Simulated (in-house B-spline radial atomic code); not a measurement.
**Md⁹⁺: excited configurations**

How much energy does it take to promote electrons of Md⁹⁺ to other shells? Each configuration is solved by itself and compared with the reference.

Program: in-house B-spline radial atomic code version 1. Level of theory: scalar-relativistic (spin-free one-electron X2C) OLYP, spin-polarised, spherical fractional occupations, Fermi nucleus, basis-set limit. These are calculated values, not measurements, unless marked.

### Step 1. What is computed

- element: mendelevium (Z = 101)
- charge: +9
- electrons: 92
- configuration: [Rn] 5f6
- Hamiltonian: scalar-relativistic (X2C)
- nucleus: Fermi, rms radius 5.892 fm

Outer shells as boxes (Hund's rule):

[Rn] 5f6
```
[Rn] core
5f [↑ ][↑ ][↑ ][↑ ][↑ ][↑ ][  ]
```

Where spins are not typed, each open shell is filled with up spins first.

### Step 2. The reference configuration

The run's settings:

```ini
Z = 101
electrons = 92.0
configuration = [Rn] 5f6
hamiltonian = x2c
method = optx,lyp
spin_polarised = True
nucleus = fermi
rms_radius = 5.892056891708521
mass_number = 258
atomic_mass = 258.098433634
speed_of_light = 137.035999084
```

The program writes no log. Results of the run, from its result record (rounded, main fields):

```text
status: converged
scf [iteration, energy, orbital gradient]:
  - [1, -35617.2611361, 2.11]
  - [2, -35641.522466, 0.814]
  - [3, -35652.0683289, 0.231]
  - [4, -35652.6462032, 0.0787]
  - [5, -35652.6913718, 0.0222]
  - [6, -35652.6989395, 0.00529]
  - [7, -35652.6994619, 0.00105]
  - [8, -35652.6994752, 4.86e-05]
  - [9, -35652.6994753, 3.36e-06]
  - [10, -35652.6994753, 2.58e-07]
energy [hartree]: {"total": -35652.6994752, "kinetic": 46305.5361224, "nuclear": -94007.0502397, "coulomb": 12636.2531293, "xc": -587.438487268}
orbitals [hartree, bohr; first row names the columns]:
  - ["name", "occ", "eps", "<r>", "<r^2>", "<1/r>", "r_max"]
  - ["1s up", 1.0, -5350.4888, 0.010808, 0.00017247, 175.24, 0.0056497]
  - ["1s down", 1.0, -5350.4889, 0.010808, 0.00017247, 175.24, 0.0056497]
  - ["2s up", 1.0, -1042.8174, 0.048366, 0.0028511, 42.663, 0.041295]
  - ["2s down", 1.0, -1042.8149, 0.048366, 0.0028511, 42.663, 0.041295]
  - ["2p up", 3.0, -845.21707, 0.046494, 0.0026739, 28.208, 0.035554]
  - ["2p down", 3.0, -845.21463, 0.046494, 0.0026739, 28.208, 0.035554]
  - ["3s up", 1.0, -275.5803, 0.1273, 0.018727, 14.743, 0.11864]
  - ["3s down", 1.0, -275.5329, 0.12729, 0.018724, 14.745, 0.11863]
  - ["3p up", 3.0, -221.63816, 0.13308, 0.020685, 10.991, 0.12289]
  - ["3p down", 3.0, -221.588, 0.13307, 0.020682, 10.992, 0.12288]
  - ["3d up", 5.0, -177.46115, 0.12296, 0.017671, 9.7392, 0.10143]
  - ["3d down", 5.0, -177.42038, 0.12295, 0.017667, 9.7403, 0.10142]
  - ["4s up", 1.0, -78.276634, 0.27444, 0.085229, 6.1637, 0.26321]
  - ["4s down", 1.0, -78.245338, 0.27446, 0.085237, 6.1619, 0.26325]
  - ["4p up", 3.0, -60.590027, 0.29817, 0.10114, 4.8785, 0.28421]
  - ["4p down", 3.0, -60.562257, 0.29814, 0.10111, 4.8781, 0.28425]
  - ["4d up", 5.0, -43.973111, 0.30992, 0.1105, 4.297, 0.28817]
  - ["4d down", 5.0, -43.941753, 0.30983, 0.11042, 4.2973, 0.28821]
  - ["5s up", 1.0, -22.648257, 0.55442, 0.3437, 2.7586, 0.5337]
  - ["5s down", 1.0, -22.507663, 0.55314, 0.34217, 2.7684, 0.53292]
  - ["5p up", 3.0, -16.863968, 0.62308, 0.43543, 2.2418, 0.59406]
  - ["5p down", 3.0, -16.693216, 0.62156, 0.43347, 2.2497, 0.59287]
  - ["4f up", 7.0, -27.897415, 0.29914, 0.1038, 3.9381, 0.24543]
  - ["4f down", 7.0, -27.850052, 0.29902, 0.10368, 3.9385, 0.24555]
  - ["5d up", 5.0, -11.089666, 0.71133, 0.57218, 1.8818, 0.66121]
  - ["5d down", 5.0, -10.897955, 0.7103, 0.57107, 1.8869, 0.65929]
  - ["6s up", 1.0, -7.4502191, 1.1162, 1.3825, 1.2551, 1.0665]
  - ["6s down", 1.0, -7.3038272, 1.1265, 1.4077, 1.2386, 1.0722]
  - ["6p up", 3.0, -5.7311821, 1.2973, 1.8701, 1.0243, 1.2309]
  - ["6p down", 3.0, -5.6310183, 1.3125, 1.9123, 1.0076, 1.2413]
  - ["5f up", 6.0, -5.7702353, 0.87708, 0.88737, 1.4702, 0.76168]
sum_r [bohr^k]: {"-1": 992.8379, "1": 39.58772, "2": 32.16501}
```

Wall time 0.26 s (1 thread, shared host).

### Step 3. Configuration [Xe] 4f14 5d10 5f6 6s2 6p5 7p1

Changes to the settings of step 2:

```diff
@@ -2,3 +2,3 @@
 electrons = 92.0
-configuration = [Rn] 5f6
+configuration = [Xe] 4f14 5d10 5f6 6s2 6p5 7p1
 hamiltonian = x2c
```

From the record:

```text
status: converged
iterations: 10
energy [hartree]: {"total": -35649.9188868, "kinetic": 46302.4717848, "nuclear": -93976.7860558, "coulomb": 12611.4334182, "xc": -587.038034018}
orbitals [hartree, bohr; first row names the columns]:
  - ["name", "occ", "eps", "<r>"]
  - ["1s up", 1.0, -5350.7903, 0.010808]
  - ["1s down", 1.0, -5350.7859, 0.010808]
  - ["2s up", 1.0, -1043.1082, 0.048366]
  - ["2s down", 1.0, -1043.1033, 0.048366]
  - ["2p up", 3.0, -845.50905, 0.046494]
  - ["2p down", 3.0, -845.50277, 0.046494]
  - ["3s up", 1.0, -275.86441, 0.1273]
  - ["3s down", 1.0, -275.81382, 0.12729]
  - ["3p up", 3.0, -221.92228, 0.13308]
  - ["3p down", 3.0, -221.86859, 0.13307]
  - ["3d up", 5.0, -177.74521, 0.12296]
  - ["3d down", 5.0, -177.70125, 0.12295]
  - ["4s up", 1.0, -78.556874, 0.27444]
  - ["4s down", 1.0, -78.521555, 0.27446]
  - ["4p up", 3.0, -60.869744, 0.29816]
  - ["4p down", 3.0, -60.837683, 0.29813]
  - ["4d up", 5.0, -44.252522, 0.30991]
  - ["4d down", 5.0, -44.216475, 0.3098]
  - ["5s up", 1.0, -22.921078, 0.5543]
  - ["5s down", 1.0, -22.77136, 0.55305]
  - ["5p up", 3.0, -17.133845, 0.62287]
  - ["5p down", 3.0, -16.954935, 0.62123]
  - ["4f up", 7.0, -28.176794, 0.29912]
  - ["4f down", 7.0, -28.12462, 0.29898]
  - ["5d up", 5.0, -11.355947, 0.71074]
  - ["5d down", 5.0, -11.153259, 0.7089]
  - ["5f up", 6.0, -6.0260232, 0.87242]
  - ["6s up", 1.0, -7.6882471, 1.1102]
  - ["6s down", 1.0, -7.4931804, 1.1186]
  - ["6p up", 3.0, -5.943362, 1.2842]
  - ["6p down", 2.0, -5.7886904, 1.3008]
  - ["7p up", 1.0, -2.9835155, 2.3912]
sum_r [bohr^k]: {"-1": 992.5393, "1": 40.54932, "2": 36.25527}
energy_minus_base [hartree]: 2.78058849
```

Run time: 0.17 s. Hardware: 1 thread, shared host.

energy_minus_base is the energy less that of the reference run.

### Step 4. Run with [Xe] 4f14 5d10 5f6 6s2 6p5 6d1

Changes to the settings of step 3:

```diff
@@ -2,3 +2,3 @@
 electrons = 92.0
-configuration = [Xe] 4f14 5d10 5f6 6s2 6p5 7p1
+configuration = [Xe] 4f14 5d10 5f6 6s2 6p5 6d1
 hamiltonian = x2c
```

From the record:

```text
status: converged
iterations: 10
energy [hartree]: {"total": -35651.100467, "kinetic": 46303.1926834, "nuclear": -93994.4107752, "coulomb": 12627.4750576, "xc": -587.357432783}
orbitals [hartree, bohr; first row names the columns]:
  - ["name", "occ", "eps", "<r>"]
  - ["1s up", 1.0, -5350.6118, 0.010808]
  - ["1s down", 1.0, -5350.6086, 0.010808]
  - ["2s up", 1.0, -1042.9229, 0.048366]
  - ["2s down", 1.0, -1042.9164, 0.048366]
  - ["2p up", 3.0, -845.32348, 0.046494]
  - ["2p down", 3.0, -845.31626, 0.046494]
  - ["3s up", 1.0, -275.68242, 0.1273]
  - ["3s down", 1.0, -275.6318, 0.12729]
  - ["3p up", 3.0, -221.74049, 0.13308]
  - ["3p down", 3.0, -221.6868, 0.13307]
  - ["3d up", 5.0, -177.56272, 0.12296]
  - ["3d down", 5.0, -177.518, 0.12295]
  - ["4s up", 1.0, -78.378632, 0.27444]
  - ["4s down", 1.0, -78.34266, 0.27446]
  - ["4p up", 3.0, -60.69189, 0.29816]
  - ["4p down", 3.0, -60.659302, 0.29813]
  - ["4d up", 5.0, -44.074857, 0.30992]
  - ["4d down", 5.0, -44.038047, 0.30982]
  - ["5s up", 1.0, -22.749506, 0.55435]
  - ["5s down", 1.0, -22.597951, 0.55313]
  - ["5p up", 3.0, -16.963375, 0.62294]
  - ["5p down", 3.0, -16.783341, 0.62137]
  - ["4f up", 7.0, -27.999206, 0.29914]
  - ["4f down", 7.0, -27.946349, 0.299]
  - ["5d up", 5.0, -11.18677, 0.7111]
  - ["5d down", 5.0, -10.983823, 0.70921]
  - ["5f up", 6.0, -5.8647898, 0.87631]
  - ["6s up", 1.0, -7.5426338, 1.1157]
  - ["6s down", 1.0, -7.3351606, 1.1209]
  - ["6p up", 3.0, -5.8212717, 1.2937]
  - ["6p down", 2.0, -5.6403354, 1.3069]
  - ["6d up", 1.0, -4.07383, 1.5831]
sum_r [bohr^k]: {"-1": 992.7135, "1": 39.8174, "2": 32.9396}
energy_minus_base [hartree]: 1.5990082
```

It took 0.17 s on 1 thread, shared host.

### Step 5. Configuration [Rn] 5f5 7p1

Changes to the settings of step 4:

```diff
@@ -2,3 +2,3 @@
 electrons = 92.0
-configuration = [Xe] 4f14 5d10 5f6 6s2 6p5 6d1
+configuration = [Rn] 5f5 7p1
 hamiltonian = x2c
```

From the record:

```text
status: converged
iterations: 10
energy [hartree]: {"total": -35649.6739982, "kinetic": 46303.9380262, "nuclear": -93959.1766103, "coulomb": 12592.0467323, "xc": -586.482146496}
orbitals [hartree, bohr; first row names the columns]:
  - ["name", "occ", "eps", "<r>"]
  - ["1s up", 1.0, -5350.9716, 0.010808]
  - ["1s down", 1.0, -5350.9705, 0.010808]
  - ["2s up", 1.0, -1043.3269, 0.048367]
  - ["2s down", 1.0, -1043.3241, 0.048367]
  - ["2p up", 3.0, -845.72564, 0.046495]
  - ["2p down", 3.0, -845.72254, 0.046495]
  - ["3s up", 1.0, -276.11172, 0.1273]
  - ["3s down", 1.0, -276.06997, 0.12729]
  - ["3p up", 3.0, -222.16905, 0.13308]
  - ["3p down", 3.0, -222.12484, 0.13307]
  - ["3d up", 5.0, -177.99268, 0.12296]
  - ["3d down", 5.0, -177.95667, 0.12295]
  - ["4s up", 1.0, -78.793737, 0.27442]
  - ["4s down", 1.0, -78.765806, 0.27444]
  - ["4p up", 3.0, -61.104513, 0.29813]
  - ["4p down", 3.0, -61.079533, 0.29811]
  - ["4d up", 5.0, -44.486383, 0.30986]
  - ["4d down", 5.0, -44.458191, 0.30977]
  - ["5s up", 1.0, -23.125568, 0.5537]
  - ["5s down", 1.0, -23.001282, 0.55259]
  - ["5p up", 3.0, -17.324055, 0.62163]
  - ["5p down", 3.0, -17.173668, 0.6203]
  - ["4f up", 7.0, -28.413695, 0.29901]
  - ["4f down", 7.0, -28.371644, 0.2989]
  - ["5d up", 5.0, -11.524866, 0.70779]
  - ["5d down", 5.0, -11.356108, 0.70685]
  - ["6s up", 1.0, -7.7612779, 1.1036]
  - ["6s down", 1.0, -7.6313251, 1.1124]
  - ["6p up", 3.0, -5.9919527, 1.2761]
  - ["6p down", 3.0, -5.9032281, 1.2889]
  - ["5f up", 5.0, -6.1573699, 0.86257]
  - ["7p up", 1.0, -2.9994037, 2.3813]
sum_r [bohr^k]: {"-1": 992.3653, "1": 40.81136, "2": 36.84412}
energy_minus_base [hartree]: 3.025477
```

Run time: 0.21 s. Hardware: 1 thread, shared host.

Radial density 4πr²n(r) and radial functions P(r) = rR(r):

| r (bohr) | 4πr²n | 5f up | 7p up |
| --- | --- | --- | --- |
| 0.00152 | 90.18 | 0.0000 | 0.0066 |
| 0.00239 | 124.2 | 0.0000 | 0.0122 |
| 0.00376 | 154.8 | 0.0000 | 0.0224 |
| 0.00592 | 166.3 | 0.0000 | 0.0404 |
| 0.00932 | 149.0 | 0.0002 | 0.0694 |
| 0.0147 | 130.2 | 0.0012 | 0.1077 |
| 0.0231 | 163.8 | 0.0057 | 0.1354 |
| 0.0363 | 205.2 | 0.0243 | 0.1029 |
| 0.0571 | 165.2 | 0.0890 | -0.0365 |
| 0.0898 | 190.6 | 0.2613 | -0.1765 |
| 0.141 | 158.3 | 0.5449 | -0.0309 |
| 0.222 | 143.1 | 0.6468 | 0.2424 |
| 0.350 | 96.76 | 0.0611 | -0.0702 |
| 0.550 | 52.96 | -0.9184 | -0.3052 |
| 0.865 | 28.59 | -1.1546 | 0.3698 |
| 1.36 | 10.67 | -0.5617 | 0.1789 |
| 2.14 | 1.352 | -0.0955 | -0.7850 |
| 3.37 | 0.1912 | -0.0036 | -0.4349 |
| 5.30 | 0.0008416 | 0.0000 | -0.0290 |
| 8.33 | 2.048e-09 | 0.0000 | 0.0000 |

Clear maxima of the radial density (full grid of the record): 0.0059, 0.036, 0.11, 0.28 bohr.

### Step 6. Run with [Xe] 4f13 5d10 5f6 6s2 6p6 6f1

Changes to the settings of step 5:

```diff
@@ -2,3 +2,3 @@
 electrons = 92.0
-configuration = [Rn] 5f5 7p1
+configuration = [Xe] 4f13 5d10 5f6 6s2 6p6 6f1
 hamiltonian = x2c
```

From the record:

```text
status: converged
iterations: 10
energy [hartree]: {"total": -35626.7869709, "kinetic": 46284.2545733, "nuclear": -93854.2760539, "coulomb": 12528.1945313, "xc": -584.960021643}
orbitals [hartree, bohr; first row names the columns]:
  - ["name", "occ", "eps", "<r>"]
  - ["1s up", 1.0, -5352.0298, 0.010808]
  - ["1s down", 1.0, -5352.03, 0.010808]
  - ["2s up", 1.0, -1044.4467, 0.048369]
  - ["2s down", 1.0, -1044.441, 0.048368]
  - ["2p up", 3.0, -846.84215, 0.046497]
  - ["2p down", 3.0, -846.83665, 0.046497]
  - ["3s up", 1.0, -277.32726, 0.1273]
  - ["3s down", 1.0, -277.22154, 0.12728]
  - ["3p up", 3.0, -223.38195, 0.13307]
  - ["3p down", 3.0, -223.26847, 0.13304]
  - ["3d up", 5.0, -179.20076, 0.12296]
  - ["3d down", 5.0, -179.10901, 0.12292]
  - ["4s up", 1.0, -79.753279, 0.27379]
  - ["4s down", 1.0, -79.6416, 0.27385]
  - ["4p up", 3.0, -61.993939, 0.29715]
  - ["4p down", 3.0, -61.891781, 0.29719]
  - ["4d up", 5.0, -45.344211, 0.30833]
  - ["4d down", 5.0, -45.239961, 0.30834]
  - ["5s up", 1.0, -23.452228, 0.54985]
  - ["5s down", 1.0, -23.275074, 0.54892]
  - ["5p up", 3.0, -17.571978, 0.61642]
  - ["5p down", 3.0, -17.372514, 0.61542]
  - ["4f up", 7.0, -29.330716, 0.29649]
  - ["4f down", 6.0, -29.198607, 0.29656]
  - ["5d up", 5.0, -11.703755, 0.6997]
  - ["5d down", 5.0, -11.490418, 0.69943]
  - ["5f up", 6.0, -6.2634393, 0.84622]
  - ["6s up", 1.0, -7.7894716, 1.0975]
  - ["6s down", 1.0, -7.6345023, 1.1061]
  - ["6p up", 3.0, -6.0082407, 1.2705]
  - ["6p down", 3.0, -5.8930824, 1.2822]
  - ["6f up", 1.0, -2.6720529, 2.0895]
sum_r [bohr^k]: {"-1": 991.3322, "1": 40.76681, "2": 35.69557}
energy_minus_base [hartree]: 25.9125043
```

It took 0.17 s on 1 thread, shared host.

### Step 7. Configuration [Xe] 4f13 5d10 5f6 6s2 6p6 7p1

Changes to the settings of step 6:

```diff
@@ -2,3 +2,3 @@
 electrons = 92.0
-configuration = [Xe] 4f13 5d10 5f6 6s2 6p6 6f1
+configuration = [Xe] 4f13 5d10 5f6 6s2 6p6 7p1
 hamiltonian = x2c
```

From the record:

```text
status: converged
iterations: 10
energy [hartree]: {"total": -35627.095763, "kinetic": 46285.0257856, "nuclear": -93850.7320172, "coulomb": 12523.5082142, "xc": -584.897745598}
orbitals [hartree, bohr; first row names the columns]:
  - ["name", "occ", "eps", "<r>"]
  - ["1s up", 1.0, -5352.0676, 0.010808]
  - ["1s down", 1.0, -5352.0666, 0.010808]
  - ["2s up", 1.0, -1044.4943, 0.048369]
  - ["2s down", 1.0, -1044.488, 0.048368]
  - ["2p up", 3.0, -846.88954, 0.046498]
  - ["2p down", 3.0, -846.88306, 0.046497]
  - ["3s up", 1.0, -277.38205, 0.1273]
  - ["3s down", 1.0, -277.27706, 0.12728]
  - ["3p up", 3.0, -223.43671, 0.13307]
  - ["3p down", 3.0, -223.32395, 0.13304]
  - ["3d up", 5.0, -179.25568, 0.12296]
  - ["3d down", 5.0, -179.16443, 0.12292]
  - ["4s up", 1.0, -79.806983, 0.27379]
  - ["4s down", 1.0, -79.695202, 0.27385]
  - ["4p up", 3.0, -62.047394, 0.29715]
  - ["4p down", 3.0, -61.945006, 0.29719]
  - ["4d up", 5.0, -45.397628, 0.30832]
  - ["4d down", 5.0, -45.2932, 0.30833]
  - ["5s up", 1.0, -23.502766, 0.54981]
  - ["5s down", 1.0, -23.326907, 0.54888]
  - ["5p up", 3.0, -17.621536, 0.61639]
  - ["5p down", 3.0, -17.423324, 0.61534]
  - ["4f up", 7.0, -29.384736, 0.29648]
  - ["4f down", 6.0, -29.252923, 0.29655]
  - ["5d up", 5.0, -11.752927, 0.69966]
  - ["5d down", 5.0, -11.539831, 0.69928]
  - ["5f up", 6.0, -6.311368, 0.84522]
  - ["6s up", 1.0, -7.8343792, 1.0953]
  - ["6s down", 1.0, -7.6802679, 1.106]
  - ["6p up", 3.0, -6.043322, 1.2663]
  - ["6p down", 3.0, -5.9386671, 1.2815]
  - ["7p up", 1.0, -3.0150492, 2.3692]
sum_r [bohr^k]: {"-1": 991.2971, "1": 41.02173, "2": 36.92981}
energy_minus_base [hartree]: 25.6037122
```

Wall time 0.17 s (1 thread, shared host).

### Step 8. [Xe] 4f14 5d10 5f7 6s2 6p5

Changes to the settings of step 7:

```diff
@@ -2,3 +2,3 @@
 electrons = 92.0
-configuration = [Xe] 4f13 5d10 5f6 6s2 6p6 7p1
+configuration = [Xe] 4f14 5d10 5f7 6s2 6p5
 hamiltonian = x2c
```

From the record:

```text
status: converged
iterations: 10
energy [hartree]: {"total": -35652.8310429, "kinetic": 46304.0544858, "nuclear": -94023.7971297, "coulomb": 12654.9042979, "xc": -587.992696901}
orbitals [hartree, bohr; first row names the columns]:
  - ["name", "occ", "eps", "<r>"]
  - ["1s up", 1.0, -5350.3165, 0.010808]
  - ["1s down", 1.0, -5350.3134, 0.010808]
  - ["2s up", 1.0, -1042.6097, 0.048366]
  - ["2s down", 1.0, -1042.6052, 0.048365]
  - ["2p up", 3.0, -845.01144, 0.046493]
  - ["2p down", 3.0, -845.006, 0.046493]
  - ["3s up", 1.0, -275.34548, 0.1273]
  - ["3s down", 1.0, -275.28987, 0.12729]
  - ["3p up", 3.0, -221.4038, 0.13308]
  - ["3p down", 3.0, -221.34484, 0.13306]
  - ["3d up", 5.0, -177.22619, 0.12296]
  - ["3d down", 5.0, -177.17805, 0.12295]
  - ["4s up", 1.0, -78.050783, 0.27446]
  - ["4s down", 1.0, -78.012578, 0.27448]
  - ["4p up", 3.0, -60.366009, 0.29819]
  - ["4p down", 3.0, -60.331616, 0.29816]
  - ["4d up", 5.0, -43.749863, 0.30996]
  - ["4d down", 5.0, -43.711167, 0.30985]
  - ["5s up", 1.0, -22.450674, 0.55497]
  - ["5s down", 1.0, -22.286585, 0.55355]
  - ["5p up", 3.0, -16.679419, 0.62425]
  - ["5p down", 3.0, -16.482369, 0.62242]
  - ["4f up", 7.0, -27.67136, 0.29923]
  - ["4f down", 7.0, -27.614567, 0.29909]
  - ["5d up", 5.0, -10.92528, 0.71422]
  - ["5d down", 5.0, -10.701999, 0.71226]
  - ["5f up", 7.0, -5.6436718, 0.88759]
  - ["6s up", 1.0, -7.3789375, 1.1231]
  - ["6s down", 1.0, -7.1685437, 1.1325]
  - ["6p up", 3.0, -5.6847366, 1.3059]
  - ["6p down", 2.0, -5.5179053, 1.3242]
sum_r [bohr^k]: {"-1": 993.0034, "1": 39.32088, "2": 31.52313}
energy_minus_base [hartree]: -0.13156761
```

It took 0.17 s on 1 thread, shared host.

### Step 9. Energies above the reference

| net move | configuration | 2|M_S|+1 | energy above the reference (eV) | largest <r> (bohr) |
| --- | --- | --- | --- | --- |
| 6p → 5f | [Xe] 4f14 5d10 5f7 6s2 6p5 | 9 | -3.580 | 1.32 |
| 6p → 6d | [Xe] 4f14 5d10 5f6 6s2 6p5 6d1 | 9 | 43.511 | 1.58 |
| 6p → 7p | [Xe] 4f14 5d10 5f6 6s2 6p5 7p1 | 9 | 75.664 | 2.39 |
| 5f → 7p | [Rn] 5f5 7p1 | 7 | 82.327 | 2.38 |
| 4f → 7p | [Xe] 4f13 5d10 5f6 6s2 6p6 7p1 | 9 | 696.71 | 2.37 |
| 4f → 6f | [Xe] 4f13 5d10 5f6 6s2 6p6 6f1 | 9 | 705.12 | 2.09 |

The energies run from -3.580 eV (6p → 5f) to 705.12 eV (4f → 6f). A negative value (6p → 5f) means that this method puts that configuration under the reference. 2 of them lie more than 60 % above minus the reference's highest level (153.23 eV), in the range where a state can decay by emitting an electron. The reference has 2|M_S|+1 = 7; 5 of the configurations differ from it in spin. These are spherical averages at the typed spins, not spectroscopic levels.
